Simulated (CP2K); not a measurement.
# CH6O2Si (SMILES C[SiH](O)O) at BLYP-D3(BJ)/DZVP-MOLOPT-SR-GTH (core potential)

What is the energy change on altering one bond length of CH6O2Si at BLYP-D3(BJ)/DZVP-MOLOPT-SR-GTH (core potential)? 

Program for the calculation: CP2K 2026.2.

1 further run of the same task is left out (set aside as unsound or not needed).

## (1) Starting point

CH6O2Si: 10 atoms, total charge 0, spin state singlet. SMILES: `C[SiH](O)O`. Geometry: relaxed at PBE0-D4/def2-TZVP. This is one conformer, not always the lowest.

Bond lengths: C1–Si2 1.852 Å, Si2–O3 1.647 Å, Si2–O4 1.646 Å, C1–H5 1.093 Å, C1–H6 1.093 Å, C1–H7 1.092 Å, Si2–H8 1.484 Å, O3–H9 0.958 Å, O4–H10 0.958 Å. Some angles: C1–Si2–O3 105.2°, C1–Si2–O4 112.8°, O3–Si2–O4 112.2°, C1–Si2–H8 113.0°, O3–Si2–H8 110.8°, O4–Si2–H8 103.1°, Si2–C1–H5 111.0°, Si2–C1–H6 110.6°, Si2–C1–H7 110.8°, Si2–O3–H9 117.2°.

## (2) A single-point energy at BLYP-D3(BJ)/DZVP-MOLOPT-SR-GTH (core potential)

File mol.inp:

```
&FORCE_EVAL
  METHOD QUICKSTEP
  &DFT
    BASIS_SET_FILE_NAME BASIS_MOLOPT
    POTENTIAL_FILE_NAME GTH_POTENTIALS
    &QS
      METHOD GPW
      EPS_DEFAULT 1.0E-10
    &END
    &MGRID
      CUTOFF 400
      REL_CUTOFF 50
      NGRIDS 4
    &END
    &POISSON
      PERIODIC NONE
      POISSON_SOLVER MULTIPOLE
    &END
    &SCF
      SCF_GUESS ATOMIC
      EPS_SCF 1.0E-06
      MAX_SCF 80
      ADDED_MOS 3
      &DIAGONALIZATION
        ALGORITHM STANDARD
      &END
      &MIXING
        METHOD PULAY_MIXING
        ALPHA 0.3
        NBUFFER 4
      &END
    &END
    &XC
      &XC_FUNCTIONAL BLYP
      &END
      &VDW_POTENTIAL
        POTENTIAL_TYPE PAIR_POTENTIAL
        &PAIR_POTENTIAL
          TYPE DFTD3(BJ)
          PARAMETER_FILE_NAME dftd3.dat
          REFERENCE_FUNCTIONAL BLYP
          R_CUTOFF 15
        &END
      &END
    &END
    &PRINT
      &MOMENTS
        PERIODIC F
        REFERENCE COM
        MAX_MOMENT 1
      &END
      &MO ON
        ENERGIES T
        OCCUPATION_NUMBERS T
        NDIGITS 6
        &EACH
          QS_SCF 0
        &END
        ADD_LAST NUMERIC
      &END
      &HIRSHFELD OFF
      &END
    &END
  &END
  &SUBSYS
    &CELL
      ABC 10.4 9.7 10.3
      PERIODIC NONE
    &END
    &COORD
      C     -1.293000     0.347800    -0.146400
      Si     0.517500     0.180000     0.206800
      O      0.650400    -1.156000     1.160800
      O      1.425000     0.058500    -1.161600
      H     -1.681100    -0.549800    -0.635600
      H     -1.853400     0.489100     0.780800
      H     -1.484400     1.203800    -0.797400
      H      1.088600     1.369900     0.884700
      H      1.521500    -1.366900     1.499800
      H      1.192100    -0.627600    -1.788900
    &END
    &TOPOLOGY
      &CENTER_COORDINATES
      &END
    &END
    &KIND C
      BASIS_SET DZVP-MOLOPT-SR-GTH-q4
      POTENTIAL GTH-BLYP-q4
    &END
    &KIND Si
      BASIS_SET DZVP-MOLOPT-SR-GTH-q4
      POTENTIAL GTH-BLYP-q4
    &END
    &KIND O
      BASIS_SET DZVP-MOLOPT-SR-GTH-q6
      POTENTIAL GTH-BLYP-q6
    &END
    &KIND H
      BASIS_SET DZVP-MOLOPT-SR-GTH-q1
      POTENTIAL GTH-BLYP-q1
    &END
  &END
&END

&GLOBAL
  PROJECT mol
  RUN_TYPE ENERGY
  PRINT_LEVEL MEDIUM
&END
```

Command:

```bash
$ OMP_NUM_THREADS=1 cp2k.psmp mol.inp > mol.out
```

Output:

```text
CP2K| version string:                                       CP2K version 2026.2
 CP2K| Input file name                                                   mol.inp

 GLOBAL| Basis set file name                                        BASIS_MOLOPT
 GLOBAL| Potential file name                                      GTH_POTENTIALS
 GLOBAL| Coordinate file name                                      __STD_INPUT__
 GLOBAL| Method name                                                        CP2K
 GLOBAL| Project name                                                        mol
 GLOBAL| Run type                                                         ENERGY
 GLOBAL| FFT library                                                       FFTW3
 GLOBAL| Diagonalization library                                       ScaLAPACK
 GLOBAL| Global print level                                               MEDIUM
 GLOBAL| Total number of message passing processes                             1
 GLOBAL| Number of threads for this process                                    1
 GLOBAL| CPU model name                     Intel(R) Xeon(R) Processor @ 2.70GHz

 CELL| Volume [angstrom^3]:                                          1039.064000
 CELL| Vector a [angstrom]:      10.400     0.000     0.000   |a| =    10.400000
 CELL| Vector b [angstrom]:       0.000     9.700     0.000   |b| =     9.700000
 CELL| Vector c [angstrom]:       0.000     0.000    10.300   |c| =    10.300000
 CELL| Angle (b,c), alpha [degree]:                                    90.000000
 CELL| Angle (a,c), beta  [degree]:                                    90.000000
 CELL| Angle (a,b), gamma [degree]:                                    90.000000
 CELL| Numerically orthorhombic:                                             YES
 CELL| Periodicity                                                          NONE

 GENERATE|  Preliminary Number of Bonds generated:                             0
 GENERATE|  Achieved consistency in connectivity generation.

 PW_GRID| Information for grid number                                          1
 PW_GRID| Cutoff [a.u.]                                                     29.4
 PW_GRID| spherical cutoff:                                                   NO
 PW_GRID|   Bounds   1              0      49                Points:          50
 PW_GRID|   Bounds   2              0      49                Points:          50
 PW_GRID|   Bounds   3              0      49                Points:          50
 PW_GRID| Volume element (a.u.^3)  0.5610E-01     Volume (a.u.^3)      7011.9515
 PW_GRID| Grid span                                                    HALFSPACE

 DFT| Spin restricted Kohn-Sham (RKS) calculation                            RKS
 DFT| Multiplicity                                                             1
 DFT| Number of spin states                                                    1
 DFT| Charge                                                                   0
 DFT| Self-interaction correction (SIC)                                       NO
 DFT| Cutoffs: density                                              1.000000E-10
 DFT|          gradient                                             1.000000E-10
 DFT|          tau                                                  1.000000E-10
 DFT|          cutoff_smoothing_range                               0.000000E+00
 DFT| XC density smoothing                                                  NONE
 DFT| XC derivatives                                                          PW

 FUNCTIONAL| BECKE88:
 FUNCTIONAL| LYP:

 vdW POTENTIAL|                                                   Pair Potential
 vdW POTENTIAL|          DFT-D3 (Version 3.1)
 vdW POTENTIAL|          Potential Form: S. Grimme et al, JCP 132: 154104 (2010)
 vdW POTENTIAL|          BJ Damping: S. Grimme et al, JCC 32: 1456 (2011)
 vdW POTENTIAL|          Cutoff Radius [Bohr]:                             28.35
 vdW POTENTIAL|          s6 Scaling Factor:                               1.0000
 vdW POTENTIAL|          a1 Damping Factor:                               0.4298
 vdW POTENTIAL|          s8 Scaling Factor:                               2.6996
 vdW POTENTIAL|          a2 Damping Factor:                               4.2359
 vdW POTENTIAL|          Cutoff for CN calculation:                   0.1000E-05

 QS| Method:                                                                 GPW
 QS| Density plane wave grid type                        NON-SPHERICAL FULLSPACE
 QS| Number of grid levels:                                                    4
 QS| Density cutoff [a.u.]:                                                200.0
 QS| Multi grid cutoff [a.u.]: 1) grid level                               200.0
 QS|                           2) grid level                                66.7
 QS|                           3) grid level                                22.2
 QS|                           4) grid level                                 7.4
 QS| Grid level progression factor:                                          3.0
 QS| Relative density cutoff [a.u.]:                                        25.0
 QS| Interaction thresholds: eps_pgf_orb:                                1.0E-05
 QS|                         eps_filter_matrix:                          0.0E+00
 QS|                         eps_core_charge:                            1.0E-12
 QS|                         eps_rho_gspace:                             1.0E-10
 QS|                         eps_rho_rspace:                             1.0E-10
 QS|                         eps_gvg_rspace:                             1.0E-05
[... 160 lines left out ...]
  Step     Update method      Time    Convergence         Total energy    Change
[... 1 line left out ...]
  Decoupling Energy:                                               0.0000070322
[... 1 line left out ...]
  Decoupling Energy:                                               0.0000055895
[... 1 line left out ...]
  Decoupling Energy:                                               0.0000385608
[... 1 line left out ...]
  Decoupling Energy:                                               0.0000485077
[... 1 line left out ...]
  Decoupling Energy:                                               0.0000540505
[... 1 line left out ...]
  Decoupling Energy:                                               0.0000582007
[... 1 line left out ...]
  Decoupling Energy:                                               0.0000623898
[... 1 line left out ...]
  Decoupling Energy:                                               0.0000630558
[... 1 line left out ...]
  Decoupling Energy:                                               0.0000650475
[... 1 line left out ...]
  Decoupling Energy:                                               0.0000651489
[... 1 line left out ...]
  Decoupling Energy:                                               0.0000657614
[... 1 line left out ...]
  Decoupling Energy:                                               0.0000658298
[... 1 line left out ...]
  Decoupling Energy:                                               0.0000659968
[... 1 line left out ...]
  Decoupling Energy:                                               0.0000659800
[... 1 line left out ...]
  Decoupling Energy:                                               0.0000660563
[... 1 line left out ...]
  Decoupling Energy:                                               0.0000660663
[... 1 line left out ...]
  Decoupling Energy:                                               0.0000660984
[... 1 line left out ...]
  Decoupling Energy:                                               0.0000661133
[... 1 line left out ...]
  Decoupling Energy:                                               0.0000661193
[... 1 line left out ...]
  Decoupling Energy:                                               0.0000661252
[... 1 line left out ...]
  Decoupling Energy:                                               0.0000661290
[... 1 line left out ...]
  Decoupling Energy:                                               0.0000661303
[... 1 line left out ...]
  Decoupling Energy:                                               0.0000661317
[... 1 line left out ...]
  Decoupling Energy:                                               0.0000661345
[... 1 line left out ...]
  Decoupling Energy:                                               0.0000661343
[... 1 line left out ...]
  Decoupling Energy:                                               0.0000661359
[... 2 lines left out ...]
  *** SCF run converged in    26 steps ***

  Electronic density on regular grids:        -26.0000000019       -0.0000000019
  Core density on regular grids:               25.9999999982       -0.0000000018
  Total charge density on r-space grids:       -0.0000000037
  Total charge density g-space grids:          -0.0000000037

  Overlap energy of the core charge distribution:               0.00000092925963
  Self energy of the core charge distribution:               -115.51116183219189
  Core Hamiltonian energy:                                     33.61097961313039
  Hartree energy:                                              48.82270625211117
  Exchange-correlation energy:                                -12.17644138699233
  Dispersion energy:                                           -0.01359971988325

  Total energy:                                               -45.26751614456627

 MO| EIGENVALUES AND OCCUPATION NUMBERS
 MO|
 MO|  Index      Eigenvalue [a.u.]        Eigenvalue [eV]             Occupation
 MO|      1              -0.921351             -25.071228               2.000000
 MO|      2              -0.902983             -24.571420               2.000000
 MO|      3              -0.625870             -17.030778               2.000000
[... 12 lines of this table left out ...]
 MO|     16               0.098488               2.679988               0.000000
 MO| Sum:                                                              26.000000
 MO| E(Fermi):           -0.255813 a.u.         -6.961026 eV
 MO| Band gap:            0.295983 a.u.          8.054101 eV

 !-----------------------------------------------------------------------------!
                     Mulliken Population Analysis

 #  Atom  Element  Kind  Atomic population                           Net charge
       1     C        1          4.371230                             -0.371230
       2     Si       2          3.372506                              0.627494
       3     O        3          6.389952                             -0.389952
[... 6 lines of this table left out ...]
      10     H        4          0.857634                              0.142366
 # Total charge                             26.000000                  0.000000

 !-----------------------------------------------------------------------------!

 ELECTRIC/MAGNETIC MOMENTS
  Reference Point [Bohr]             10.88944386      8.97361244     10.10149473
  Charges
    Electronic=    -26.00000000    Core=    26.00000000    Total=    -0.00000000
  Dipoles are based on the traditional operator.
  Dipole moment [Debye]
    X= -0.1503800E+00 Y= -0.6715818E+00 Z= -0.3664639E+00  Total=      0.7796999

 ENERGY| Total FORCE_EVAL ( QS ) energy [hartree]            -45.267516144566272

 MEMORY| Estimated peak process memory [MiB]                                1174

 -------------------------------------------------------------------------------
 ----                             MULTIGRID INFO                            ----
 -------------------------------------------------------------------------------
 count for grid        1:          14083          cutoff [a.u.]          200.00
 count for grid        2:           8943          cutoff [a.u.]           66.67
 count for grid        3:           5972          cutoff [a.u.]           22.22
 count for grid        4:           1352          cutoff [a.u.]            7.41
 total gridlevel count  :          30350

 -------------------------------------------------------------------------------
 -                                                                             -
 -                                T I M I N G                                  -
 -                                                                             -
 -------------------------------------------------------------------------------
 SUBROUTINE                       CALLS  ASD         SELF TIME        TOTAL TIME
                                MAXIMUM       AVERAGE  MAXIMUM  AVERAGE  MAXIMUM
 CP2K                                 1  1.0    0.025    0.025   62.397   62.397
 qs_energies                          1  2.0    0.000    0.000   61.707   61.707
 scf_env_do_scf                       1  3.0    0.000    0.000   60.817   60.817
 scf_env_do_scf_inner_loop           26  4.0    0.004    0.004   60.816   60.816
 qs_ks_update_qs_env                 26  5.0    0.001    0.001   45.058   45.058
 rebuild_ks_matrix                   26  6.0    0.000    0.000   45.054   45.054
 qs_ks_build_kohn_sham_matrix        26  7.0    0.008    0.008   45.054   45.054
 fft_wrap_pw1pw2                    473 10.1    0.022    0.022   36.835   36.835
 fft_wrap_pw1pw2_200                314 11.4    0.749    0.749   35.810   35.810
 qs_vxc_create                       26  8.0    0.001    0.001   32.012   32.012
 xc_vxc_pw_create                    26  9.0    0.492    0.492   32.011   32.011
 xc_pw_derive                       156 11.0    0.007    0.007   22.756   22.756
 fft3d_s                            474 12.1   16.749   16.749   16.775   16.775
 xc_pw_divergence                    26 10.0    0.004    0.004   16.023   16.023
 xc_rho_set_and_dset_create          26 10.0    1.375    1.375   15.135   15.135
 -------------------------------------------------------------------------------

 -------------------------------------------------------------------------------
```

It took 64 s on 1 thread of Intel Xeon at 2.70GHz, shared host; peak memory 1.1 GiB.

(Part 1 of 2 ends here.)
